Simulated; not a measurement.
# Al3BAs4: from a guess to a relaxed structure

The task: take a trial cell of Al3BAs4 to zero force and stress.

Program: an electronic-structure code. Level of theory: DFT PBE, scalar-relativistic, plane waves, PAW. These are calculated values, not measurements.

### 1 The structure to begin with

Symmetry: Amm2, No. 38, orthorhombic system. Conventional cell: a = 3.758 Å, b = 7.515 Å, c = 10.628 Å, α = 90.00°, β = 90.00°, γ = 90.00°. Around Al (site symmetry m) lie 4 As at 2.30 Å. Al (site symmetry mm2) has 4 As at 2.30 Å as nearest neighbours. Around B (site symmetry mm2) lie 4 As at 2.30 Å. As (site symmetry m) is surrounded by 3 Al at 2.30 Å and 1 B at 2.30 Å. Around As (site symmetry mm2) lie 2 Al at 2.30 Å and 2 B at 2.30 Å. As (site symmetry mm2) has 4 Al at 2.30 Å as nearest neighbours.

Structure file:

```xyz
8
Lattice="3.7575 0.0000 0.0000 0.0000 3.7575 5.3140 0.0000 -3.7575 5.3140" Properties=species:S:1:pos:R:3 pbc="T T T"
Al    0.0000   -1.8788    2.6570
Al    1.8788    0.0000    5.3140
Al    0.0000    1.8788    2.6570
B     1.8788    0.0000    0.0000
As    1.8788   -1.8788    3.9855
As    0.0000    0.0000    1.3285
As    0.0000    0.0000    6.6425
As    1.8788    1.8788    3.9855
```

The start is an ordering of an alloy on its end members' structure types: elements ordered on the sites of the AlAs type, B/Al on Al (Amm2, No. 38).

### 2 A first look at the guess

input.yaml reads:

```yaml
crystal:
  lattice:
    - [3.75754675, 0.0, 0.0]
    - [0.0, 3.75754675, 5.31397357]
    - [0.0, -3.75754675, 5.31397357]
  atoms:
    - { symbol: Al, position: [0.0, 0.0, 0.5] }
    - { symbol: Al, position: [0.5, 0.5, 0.5] }
    - { symbol: Al, position: [0.0, 0.5, 0.0] }
    - { symbol: B, position: [0.5, 0.0, 0.0] }
    - { symbol: As, position: [0.5, 0.125, 0.625] }
    - { symbol: As, position: [0.0, 0.125, 0.125] }
    - { symbol: As, position: [0.0, 0.625, 0.625] }
    - { symbol: As, position: [0.5, 0.625, 0.125] }
basis:
  ecutwfc: 420
kpoints:
  mp_grid: { grid: [4, 4, 4] }
hamiltonian:
  xc: pbe
scf:
  occupations: { method: gaussian, width: 0.1 }
  lower_state_search: "off"
output:
  forces: true
  stress: true
  eigenvalues: true
```

On the command line:

```sh
dft run input.yaml --threads 1 --pin off --max-ram 2560MiB --backend cpu --events-out ev --progress --plain --runs-dir out
```

What it wrote, shortened:

```text
Warning: RAYON_NUM_THREADS=1 ignored (pool sized by the plan → 1); use --threads N
[...]
Pseudopotentials: kind: paw
Pseudopotential: Al, paw, valence charge 3, recommended cutoff 420 eV (normal), Al.paw
Pseudopotential: B, paw, valence charge 3, recommended cutoff 420 eV (normal), B.paw
Pseudopotential: As, paw, valence charge 15, recommended cutoff 420 eV (normal), As.paw
Functional definition: PBE
[...]
Crystal: 8 atoms, lattice volume = 150.058 Å³
Basis set: ecut = 420 eV, 2973 PW (Γ), exchange–correlation on 54×90×90 points (8 copies of the dense FFT grid, shifted against one another)
Bands: 44, of which v1, the nominal top of the filled ones, is band 36 counted from 1 (35 counted from 0)
Symmetry: 4 space group operations
[...]
E sigma→0 (E₀):  -21193.026347 eV
Fermi energy:    8.599916 eV
[...]
--- Forces (eV/Å), atoms counted from 1 ---
  atom   1  Al    -0.00000000    -0.36866167    -0.00144650
  atom   2  Al     0.00000000     0.00000000     0.24823454
  atom   3  Al    -0.00000000     0.36866167    -0.00144650
  atom   4  B      0.00000000     0.00000000    -0.03584748
  atom   5  As     0.00000000    -2.27557913     1.58681799
  atom   6  As     0.00000000     0.00000000    -3.38775557
  atom   7  As     0.00000000     0.00000000     0.00461353
  atom   8  As     0.00000000     2.27557913     1.58681799
[...]
--- Stress (GPa, compression-positive) ---
       14.275742       0.000000       0.000000
        0.000000      13.626014       0.000000
        0.000000       0.000000      13.033313
  P = ⅓ Tr σ = 13.6450 GPa (136.450 kbar)
--- Band table (eV; the first three rows and the last of 21) ---
[...]
```

Wall time 10 s (1 thread of Arm Neoverse V2, shared host); peak memory 0.38 GiB.

From the probe: pressure 13.6 GPa, largest force 3.39 eV/Å, gap on this mesh 0.77 eV. A cheap, loose relaxation comes first.

### 3 A loose first relaxation

Changes to input.yaml since step 2:

```diff
@@ -27 +27,6 @@
   eigenvalues: true
+relax:
+  adjacent_minimum: "off"
+  f_tol: 0.04
+  max_steps: 70
+  cell: { stress_tol: 0.4 }
```

On the command line:

```sh
dft run input.yaml --threads 1 --pin off --max-ram 2560MiB --backend cpu --events-out ev --progress --plain --runs-dir out
```

What it wrote:

```text
Warning: RAYON_NUM_THREADS=1 ignored (pool sized by the plan → 1); use --threads N
Engine: dft, aarch64-unknown-linux-gnu
Pseudopotentials: kind: paw
Pseudopotential: Al, paw, valence charge 3, recommended cutoff 420 eV (normal), Al.paw
Pseudopotential: B, paw, valence charge 3, recommended cutoff 420 eV (normal), B.paw
Pseudopotential: As, paw, valence charge 15, recommended cutoff 420 eV (normal), As.paw
Functional definition: PBE
  parameter kappa = 0.804
  parameter beta = 0.06672455060314922
  exchange = pbe_x(kappa = kappa, mu = beta*pi^2/3)
  correlation = pbe_c(beta = beta)
Crystal: 8 atoms, lattice volume = 150.058 Å³
Basis set: ecut = 420 eV, 2973 PW (Γ), exchange–correlation on 54×90×90 points (8 copies of the dense FFT grid, shifted against one another)
Bands: 44, of which v1, the nominal top of the filled ones, is band 36 counted from 1 (35 counted from 0)
Symmetry: 4 space group operations
Space group: Amm2 (ITA 38), of the structure as read, at distance tolerance 5.3e-5 Å
k-points: 21 of 64 (time reversal used)
Non-local potential: Al, projectors of the file, l = 0: 2, l = 1: 2, l = 2: 1
Non-local potential: B, projectors of the file, l = 0: 2, l = 1: 2, l = 2: 1
Non-local potential: As, projectors of the file, l = 0: 2, l = 1: 2, l = 2: 3, l = 3: 1
PAW form: soft (Blöchl's): semilocal exchange-correlation on the pseudo side does not see the compensation charge
PAW one-centre angular grid: Al, 110 points (default); XC on 64 Gauss nodes
PAW one-centre angular grid: B, 110 points (default); XC on 64 Gauss nodes
PAW one-centre angular grid: As, 590 points (default); XC on 64 Gauss nodes
Initial density: superposition of atomic densities (neutral atoms: chi_scale 0, normalization atom), corrected by the library's trained network
Initial wavefunctions: pseudopotential atomic-orbital guess
Functional: x = pbe(κ = 0.804, μ = 0.2195149727645171), c = pbe(β = 0.06672455060314922)
SCF iter   1: F=—  HF=-21193.027905 eV  |F-HF|=—  |Δ(HF+E_count)|=         —  Δρ=1.23e-3  dr2=3.57e-3  ethr=1.77e-3  ⟨swp⟩=6.8  Hψ=3767  notcnv=0
preconditioner: auto → Resta (q_TF=auto, 2.414 Å⁻¹)  ε∞=4.6  [insulator: Δε(μ)=0.757 eV  Ē_g=8.981 eV  σ=0.100 eV  W_gap=1.00  n_scr=36 (ndim 8)  ℏωp=17.1 eV  f_vac=0.002  D(μ)=0.00/eV (n_scr^D=0)  ε∞_Penn≈4.6]
SCF iter   2: F=—  HF=-21193.026249 eV  |F-HF|=—  |Δ(HF+E_count)|=   1.66e-3  Δρ=7.57e-4  dr2=1.17e-3  ethr=4.96e-6  ⟨swp⟩=2.4  Hψ=1460  notcnv=0
SCF iter   3: F=—  HF=-21193.026462 eV  |F-HF|=—  |Δ(HF+E_count)|=   2.13e-4  Δρ=2.23e-4  dr2=1.13e-4  ethr=1.62e-6  ⟨swp⟩=2.0  Hψ=1628  notcnv=0
SCF iter   4: F=—  HF=-21193.026304 eV  |F-HF|=—  |Δ(HF+E_count)|=   1.59e-4  Δρ=1.16e-4  dr2=3.85e-5  ethr=1.58e-7  ⟨swp⟩=2.0  Hψ=1628  notcnv=0
SCF iter   5: F=—  HF=-21193.026346 eV  |F-HF|=—  |Δ(HF+E_count)|=   4.24e-5  Δρ=5.20e-5  dr2=9.09e-6  ethr=5.34e-8  ⟨swp⟩=2.0  Hψ=1628  notcnv=0
SCF iter   6: F=—  HF=-21193.026346 eV  |F-HF|=—  |Δ(HF+E_count)|=   2.45e-7  Δρ=1.59e-5  dr2=6.55e-7  ethr=1.26e-8  ⟨swp⟩=2.0  Hψ=1124  notcnv=0
SCF iter   7: F=-21193.026347 eV  HF=-21193.026346 eV  |F-HF|=2.28e-8  |Δ(HF+E_count)|=   2.85e-7  Δρ=4.63e-6  dr2=4.31e-8  ethr=1.39e-10  ⟨swp⟩=7.3  Hψ=4139  notcnv=0
SCF 1 converged in 7 iterations: F = -21193.026347 eV  dr2 = 4.31e-8
relax step   1: F+E_penalty+E_count = -21193.02634651 eV  Δ(F+E_penalty+E_count) = +0.000e0 eV  max|allowed force component| = 3.388e0 eV/Å  Δτ_max = 0.0000 Å  P = +13.645 GPa  Ω = 150.058 Å³  (7 SCF iters, dr2 threshold 1.00e-7 eV, accepted)
Crystal: 8 atoms, lattice volume = 161.864 Å³
Basis set: ecut = 420 eV, 3147 PW (Γ), exchange–correlation on 54×90×90 points (8 copies of the dense FFT grid, shifted against one another)
Initial density: handed on by an earlier stage of this run
Initial wavefunctions: those handed on with the density
iter 1 solved again at ethr=3.60e-4 eV; its pass at ethr=3.10e-3 eV (dr2=2.59e-1 eV) is discarded
SCF iter   1: F=—  HF=-21194.516341 eV  |F-HF|=—  |Δ(HF+E_count)|=         —  Δρ=1.14e-2  dr2=2.60e-1  ethr=3.60e-4  ⟨swp⟩=1.0  Hψ=4658  notcnv=0
preconditioner: auto → Resta (q_TF=auto, 2.384 Å⁻¹)  ε∞=4.6  [insulator: Δε(μ)=0.342 eV  Ē_g=8.650 eV  σ=0.100 eV  W_gap=0.98  n_scr=36 (ndim 8)  ℏωp=16.5 eV  f_vac=0.014  D(μ)=0.02/eV (n_scr^D=0)  ε∞_Penn≈4.6]
SCF iter   2: F=—  HF=-21194.472499 eV  |F-HF|=—  |Δ(HF+E_count)|=   4.38e-2  Δρ=5.70e-3  dr2=4.93e-2  ethr=3.60e-4  ⟨swp⟩=2.8  Hψ=1263  notcnv=0
SCF iter   3: F=—  HF=-21194.467890 eV  |F-HF|=—  |Δ(HF+E_count)|=   4.61e-3  Δρ=1.71e-3  dr2=5.86e-3  ethr=6.84e-5  ⟨swp⟩=2.0  Hψ=1086  notcnv=0
SCF iter   4: F=—  HF=-21194.468552 eV  |F-HF|=—  |Δ(HF+E_count)|=   6.62e-4  Δρ=3.68e-4  dr2=3.43e-4  ethr=8.14e-6  ⟨swp⟩=2.0  Hψ=1199  notcnv=0
SCF iter   5: F=—  HF=-21194.468588 eV  |F-HF|=—  |Δ(HF+E_count)|=   3.60e-5  Δρ=1.55e-4  dr2=5.18e-5  ethr=4.76e-7  ⟨swp⟩=2.0  Hψ=1680  notcnv=0
SCF iter   6: F=—  HF=-21194.468587 eV  |F-HF|=—  |Δ(HF+E_count)|=   1.81e-6  Δρ=7.23e-5  dr2=9.87e-6  ethr=7.20e-8  ⟨swp⟩=2.0  Hψ=1679  notcnv=0
SCF iter   7: F=-21194.468600 eV  HF=-21194.468600 eV  |F-HF|=2.91e-7  |Δ(HF+E_count)|=   1.33e-5  Δρ=1.28e-5  dr2=3.03e-7  ethr=1.11e-9  ⟨swp⟩=5.5  Hψ=4517  notcnv=0
SCF 2 converged in 7 iterations: F = -21194.468600 eV  dr2 = 3.03e-7
relax step   2: F+E_penalty+E_count = -21194.46860011 eV  Δ(F+E_penalty+E_count) = -1.442e0 eV  max|allowed force component| = 7.993e-1 eV/Å  Δτ_max = 0.1950 Å  P = +3.207 GPa  Ω = 161.864 Å³  energy of the carried Pulay correction = -3.312e-3 eV  (7 SCF iters, dr2 threshold 8.00e-7 eV, accepted)
Crystal: 8 atoms, lattice volume = 168.169 Å³
Basis set: ecut = 420 eV, 3307 PW (Γ), exchange–correlation on 54×90×90 points (8 copies of the dense FFT grid, shifted against one another)
iter 1 solved again at ethr=6.25e-5 eV; its pass at ethr=3.10e-3 eV (dr2=4.50e-2 eV) is discarded
SCF iter   1: F=—  HF=-21194.584145 eV  |F-HF|=—  |Δ(HF+E_count)|=         —  Δρ=3.92e-3  dr2=4.60e-2  ethr=6.25e-5  ⟨swp⟩=2.0  Hψ=5016  notcnv=0
preconditioner: auto → Resta (q_TF=auto, 2.369 Å⁻¹)  ε∞=4.7  [insulator: Δε(μ)=0.338 eV  Ē_g=8.459 eV  σ=0.100 eV  W_gap=0.98  n_scr=36 (ndim 8)  ℏωp=16.2 eV  f_vac=0.011  D(μ)=0.02/eV (n_scr^D=0)  ε∞_Penn≈4.7]
SCF iter   2: F=—  HF=-21194.577012 eV  |F-HF|=—  |Δ(HF+E_count)|=   7.13e-3  Δρ=2.15e-3  dr2=1.01e-2  ethr=6.25e-5  ⟨swp⟩=2.0  Hψ=1069  notcnv=0
SCF iter   3: F=—  HF=-21194.576080 eV  |F-HF|=—  |Δ(HF+E_count)|=   9.32e-4  Δρ=5.90e-4  dr2=8.82e-4  ethr=1.40e-5  ⟨swp⟩=2.0  Hψ=1175  notcnv=0
SCF iter   4: F=—  HF=-21194.576229 eV  |F-HF|=—  |Δ(HF+E_count)|=   1.49e-4  Δρ=1.63e-4  dr2=7.02e-5  ethr=1.23e-6  ⟨swp⟩=2.0  Hψ=1305  notcnv=0
SCF iter   5: F=—  HF=-21194.576240 eV  |F-HF|=—  |Δ(HF+E_count)|=   1.08e-5  Δρ=6.59e-5  dr2=9.99e-6  ethr=9.74e-8  ⟨swp⟩=2.0  Hψ=1680  notcnv=0
SCF iter   6: F=—  HF=-21194.576246 eV  |F-HF|=—  |Δ(HF+E_count)|=   6.04e-6  Δρ=2.88e-5  dr2=1.68e-6  ethr=1.39e-8  ⟨swp⟩=2.0  Hψ=1679  notcnv=0
SCF iter   7: F=-21194.576249 eV  HF=-21194.576248 eV  |F-HF|=1.32e-7  |Δ(HF+E_count)|=   2.74e-6  Δρ=6.72e-6  dr2=1.03e-7  ethr=1.11e-9  ⟨swp⟩=7.6  Hψ=4207  notcnv=0
SCF 3 converged in 7 iterations: F = -21194.576249 eV  dr2 = 1.03e-7
relax step   3: F+E_penalty+E_count = -21194.57624860 eV  Δ(F+E_penalty+E_count) = -1.076e-1 eV  max|allowed force component| = 2.592e-1 eV/Å  Δτ_max = 0.0688 Å  P = +0.026 GPa  Ω = 168.169 Å³  energy of the carried Pulay correction = -4.981e-3 eV  (7 SCF iters, dr2 threshold 8.00e-7 eV, accepted)
Crystal: 8 atoms, lattice volume = 168.124 Å³
Basis set: ecut = 420 eV, 3339 PW (Γ), exchange–correlation on 54×90×90 points (8 copies of the dense FFT grid, shifted against one another)
iter 1 solved again at ethr=2.42e-6 eV; its pass at ethr=3.10e-3 eV (dr2=1.74e-3 eV) is discarded
SCF iter   1: F=—  HF=-21194.590516 eV  |F-HF|=—  |Δ(HF+E_count)|=         —  Δρ=9.51e-4  dr2=1.79e-3  ethr=2.42e-6  ⟨swp⟩=2.1  Hψ=5231  notcnv=0
preconditioner: auto → Resta (q_TF=auto, 2.369 Å⁻¹)  ε∞=4.7  [insulator: Δε(μ)=0.413 eV  Ē_g=8.474 eV  σ=0.100 eV  W_gap=1.00  n_scr=36 (ndim 8)  ℏωp=16.2 eV  f_vac=0.007  D(μ)=0.01/eV (n_scr^D=0)  ε∞_Penn≈4.7]
SCF iter   2: F=—  HF=-21194.590258 eV  |F-HF|=—  |Δ(HF+E_count)|=   2.58e-4  Δρ=5.66e-4  dr2=6.69e-4  ethr=2.42e-6  ⟨swp⟩=1.0  Hψ=924  notcnv=0
SCF iter   3: F=—  HF=-21194.590143 eV  |F-HF|=—  |Δ(HF+E_count)|=   1.15e-4  Δρ=7.94e-5  dr2=1.13e-5  ethr=9.30e-7  ⟨swp⟩=2.0  Hψ=1260  notcnv=0
SCF iter   4: F=—  HF=-21194.590143 eV  |F-HF|=—  |Δ(HF+E_count)|=   2.35e-7  Δρ=4.04e-5  dr2=3.01e-6  ethr=1.56e-8  ⟨swp⟩=2.0  Hψ=1681  notcnv=0
SCF iter   5: F=-21194.590144 eV  HF=-21194.590144 eV  |F-HF|=1.13e-7  |Δ(HF+E_count)|=   7.24e-7  Δρ=1.46e-5  dr2=5.45e-7  ethr=1.11e-9  ⟨swp⟩=4.6  Hψ=4802  notcnv=0
SCF 4 converged in 5 iterations: F = -21194.590144 eV  dr2 = 5.45e-7
relax step   4: F+E_penalty+E_count = -21194.59014361 eV  Δ(F+E_penalty+E_count) = -1.390e-2 eV  max|allowed force component| = 3.763e-2 eV/Å  Δτ_max = 0.0141 Å  P = +0.092 GPa  Ω = 168.124 Å³  energy of the carried Pulay correction = -4.969e-3 eV  (5 SCF iters, dr2 threshold 8.00e-7 eV, accepted)
Basis set: ecut = 420 eV, 3339 PW (Γ), exchange–correlation on 54×96×96 points (8 copies of the dense FFT grid, shifted against one another)
Initial wavefunctions: pseudopotential atomic-orbital guess (no wavefunctions were taken with the density)
iter 1 solved again at ethr=8.22e-8 eV; its pass at ethr=3.10e-3 eV (dr2=5.92e-5 eV) is discarded
SCF iter   1: F=—  HF=-21194.598042 eV  |F-HF|=—  |Δ(HF+E_count)|=         —  Δρ=1.35e-4  dr2=4.45e-6  ethr=8.22e-8  ⟨swp⟩=3.0  Hψ=5765  notcnv=0
preconditioner: auto → Resta (q_TF=auto, 2.369 Å⁻¹)  ε∞=4.7  [insulator: Δε(μ)=0.423 eV  Ē_g=8.474 eV  σ=0.100 eV  W_gap=1.00  n_scr=36 (ndim 8)  ℏωp=16.2 eV  f_vac=0.007  D(μ)=0.00/eV (n_scr^D=0)  ε∞_Penn≈4.7]
SCF iter   2: F=—  HF=-21194.598265 eV  |F-HF|=—  |Δ(HF+E_count)|=   2.23e-4  Δρ=7.34e-5  dr2=1.41e-6  ethr=6.17e-9  ⟨swp⟩=2.0  Hψ=1575  notcnv=0
SCF iter   3: F=—  HF=-21194.598292 eV  |F-HF|=—  |Δ(HF+E_count)|=   2.68e-5  Δρ=2.30e-5  dr2=1.71e-7  ethr=1.95e-9  ⟨swp⟩=2.0  Hψ=1260  notcnv=0
SCF iter   4: F=—  HF=-21194.598294 eV  |F-HF|=—  |Δ(HF+E_count)|=   2.34e-6  Δρ=2.44e-6  dr2=9.13e-9  ethr=2.38e-10  ⟨swp⟩=2.0  Hψ=1681  notcnv=0
SCF iter   5: F=-21194.598294 eV  HF=-21194.598294 eV  |F-HF|=1.70e-9  |Δ(HF+E_count)|=   2.59e-8  Δρ=8.98e-7  dr2=2.19e-9  ethr=7.11e-12  ⟨swp⟩=5.2  Hψ=3514  notcnv=0
SCF 5 converged in 5 iterations: F = -21194.598294 eV  dr2 = 2.19e-9
relax step   5: F+E_penalty+E_count = -21194.59829393 eV  Δ(F+E_penalty+E_count) = -8.150e-3 eV  max|allowed force component| = 3.744e-2 eV/Å  Δτ_max = 0.0000 Å  P = +0.155 GPa  Ω = 168.124 Å³  stress off target by 2.38e-1 GPa  SCF on the basis re-selected at this cell (its energy is not comparable with the rows above)  (5 SCF iters)
basis re-selected at this cell: Δ(F+E_penalty+E_count) = -8.150e-3 eV, ΔP = +0.063 GPa vs the last step (what re-selecting the basis moved, of the pressure what is left beyond the Pulay correction that the steps carried, after the strain that the cell walked since its last selection, with what the two solves' SCF thresholds leave and, on support functions, any second-order correction that the steps lacked; it is no measure of the basis error at this ecutwfc). The dense FFT grid was sized anew with the basis: this SCF ran on 27×48×48 points, the steps before it on 27×45×45, so part of this shift can come from that change (see relax.cell in the input reference). This SCF's stress stands 2.38e-1 GPa from its target on what of the cell is left free (relax.cell.stress_tol is 4.00e-1 GPa) and its largest allowed force component is 3.74e-2 eV/Å (relax.f_tol is 4.00e-2 eV/Å): within both
SCF converged after 5 iterations
Free energy (F): -21194.598294 eV
Harris-Foulkes:  -21194.598294 eV  (|F-HF|=1.70e-9)
Internal energy: -21194.598274 eV  (E = F + TS)
E sigma→0 (E₀):  -21194.598284 eV
Entropy (-TS):   -0.000020 eV (-0.003 meV/atom)
Fermi energy:    7.271729 eV
--- Per-component energies (eV) ---
  E_band       = -1050.706053
  E_kinetic    = 525.263791
  E_local      = -8339.194628  (includes V_loc(G=0)·N_el)
  E_nonlocal   = -2637.554245
  E_hartree    = 4464.993685
  E_xc         = -465.957628
  E_vxc        = -439.283591  (∫ρ·V_xc dr)
  E_paw        = -8824.181204  (= ΣΔE_a)
  E_vpaw       = 910.074890  (= ΣTr[D̂ρ^β])
  E_aug_tail   = 0.000021  (compensation charges beyond the density's cutoff)
  E_ewald      = -5917.968065
  E_smearing   = -0.000020  (= −TS)
  E_closure    = 0.000000  (closes the sum)
  Σ components = -21194.598294   (vs F -21194.598294, Δ=0.00e0)
--- Forces (eV/Å), atoms counted from 1 ---
  atom   1  Al     0.00000000    -0.01381056     0.00170568
  atom   2  Al     0.00000000     0.00000000     0.03268943
  atom   3  Al     0.00000000     0.01381056     0.00170568
  atom   4  B      0.00000000     0.00000000     0.01789724
  atom   5  As     0.00000000    -0.01422562     0.00418170
  atom   6  As     0.00000000     0.00000000    -0.03744332
  atom   7  As     0.00000000     0.00000000    -0.02493382
  atom   8  As     0.00000000     0.01422562     0.00418170
  max |Σ_I F_I| component: 1.57e-5 eV/Å
--- Stress (GPa, compression-positive) ---
        0.121598       0.000000       0.000000
        0.000000       0.238239       0.000000
        0.000000       0.000000       0.104316
  P = ⅓ Tr σ = 0.1547 GPa (1.547 kbar)
--- Band table (eV; the first three rows and the last of 21) ---
  k-point 0: bands = ["-28.2017", "-28.2009", "-28.1688", "-28.1644", "-28.1546", "-27.8412", "-27.8392", "-27.8285", "-27.8258", "-27.8219", "-27.8213", "-27.7952", "-27.7949", "-27.7943", "-27.7938", "-27.3936", "-27.3892", "-27.3876", "-27.3806", "-27.3739", "-5.5692", "-3.8819", "-3.8131", "-3.2009", "0.2527", "1.0014", "1.2141", "4.1587", "4.2578", "5.6818", "5.6967", "5.9336", "6.2572", "6.9299", "6.9753", "7.0601", "7.4831", "8.1832", "9.1756", "9.1823", "9.5643", "10.4330", "10.4753", "10.7176"]
  k-point 1: bands = ["-28.2017", "-28.2009", "-28.1688", "-28.1644", "-28.1546", "-27.8412", "-27.8392", "-27.8283", "-27.8259", "-27.8219", "-27.8214", "-27.7952", "-27.7949", "-27.7943", "-27.7939", "-27.3936", "-27.3892", "-27.3876", "-27.3806", "-27.3739", "-5.4218", "-4.2196", "-3.7402", "-3.3081", "0.5312", "1.3910", "1.6600", "3.7783", "4.2635", "4.8163", "5.5222", "5.5661", "5.9028", "6.2420", "6.8028", "6.8790", "7.8549", "8.8037", "9.6562", "9.9033", "10.0539", "10.6962", "10.7820", "11.0348"]
  k-point 2: bands = ["-28.2017", "-28.2009", "-28.1688", "-28.1644", "-28.1546", "-27.8411", "-27.8393", "-27.8282", "-27.8261", "-27.8218", "-27.8214", "-27.7951", "-27.7950", "-27.7942", "-27.7939", "-27.3936", "-27.3892", "-27.3876", "-27.3806", "-27.3739", "-5.1617", "-4.6317", "-3.6093", "-3.4877", "0.8187", "1.7500", "2.6420", "3.5444", "3.8764", "4.0147", "4.4040", "5.3616", "6.0029", "6.3466", "6.6122", "6.6372", "8.0009", "9.4094", "9.6397", "9.8863", "10.8522", "10.9598", "11.4349", "11.9570"]
  k-point 20: bands = ["-28.2021", "-28.1991", "-28.1688", "-28.1649", "-28.1542", "-27.8408", "-27.8388", "-27.8283", "-27.8257", "-27.8224", "-27.8218", "-27.7948", "-27.7943", "-27.7936", "-27.7933", "-27.3936", "-27.3898", "-27.3866", "-27.3795", "-27.3743", "-4.1458", "-3.7627", "-3.2359", "-3.1769", "0.0213", "0.9659", "1.1425", "1.4009", "4.0543", "4.1412", "4.3753", "4.6865", "5.6669", "5.9935", "6.0688", "6.2744", "8.0377", "8.0904", "8.4095", "9.0065", "9.2355", "9.2609", "11.1459", "11.3602"]
--- Relaxed structure (4 steps of the walk, 4 accepted, 1 SCFs on fresh bases) ---
  F+E_penalty+E_count = -21194.59829393 eV   max|allowed force component| = 3.744e-2 eV/Å   (the final SCF, on the basis selected at the relaxed cell)
  cell:  # Å, volume = 168.1242 Å³
    - [3.903011689783167, 0.0, 0.0]
    - [0.0, 3.896812317890852, 5.527018486812343]
    - [0.0, -3.896812317890852, 5.527018486812343]
  atoms:
    - { symbol: Al, position: [0.0, -0.00017018358482701057, 0.5018489996938655] }
    - { symbol: Al, position: [0.5000000000000001, 0.4981752496413866, 0.4981752496413866] }
    - { symbol: Al, position: [0.0, 0.5018489996938655, -0.00017018358482701057] }
    - { symbol: B, position: [0.5000000000000001, -0.002505878609825769, -0.002505878609825769] }
    - { symbol: As, position: [0.5000000000000001, 0.11256462297577569, 0.6586830659948639] }
    - { symbol: As, position: [0.0, 0.10759414103452808, 0.10759414103452808] }
    - { symbol: As, position: [0.0, 0.6238099828542334, 0.6238099828542334] }
    - { symbol: As, position: [0.5000000000000001, 0.6586830659948639, 0.11256462297577569] }
```

It took 63 s on 1 thread of Arm Neoverse V2, shared host; peak memory 0.42 GiB.

Relaxation path:

| step | energy from step 1 (eV/cell) | largest force component (eV/Å) | pressure (GPa) | volume (Å³) |
| --- | --- | --- | --- | --- |
| 1 | 0.0000 | 3.3878 | 13.65 | 150.06 |
| 2 | -1.4423 | 0.7993 | 3.21 | 161.86 |
| 3 | -1.5499 | 0.2592 | 0.03 | 168.17 |
| 4 | -1.5638 | 0.0376 | 0.09 | 168.12 |
| 5 | -1.5719 | 0.0374 | 0.15 | 168.12 |

Step 1 is the start. Step 5 repeats the geometry before it on a plane-wave basis chosen anew for that cell, so its energy need not be comparable with the rows above.

Lengths and angles in the start's conventional setting:

|  | before | after | change |
| --- | --- | --- | --- |
| a (Å) | 3.758 | 3.903 | +3.9 % |
| b (Å) | 7.515 | 7.794 | +3.7 % |
| c (Å) | 10.628 | 11.054 | +4.0 % |
| volume (Å³/atom) | 18.76 | 21.02 | +12.0 % |
| shortest distance (Å) | 2.301 | 2.158 | -6.2 % |
| space group (0.01 Å) | Amm2 | Amm2 | same |

Forces and stress were held to the start's 4 operations: a distortion of lower symmetry was not tested.

(Continued in part 2 of 2.)
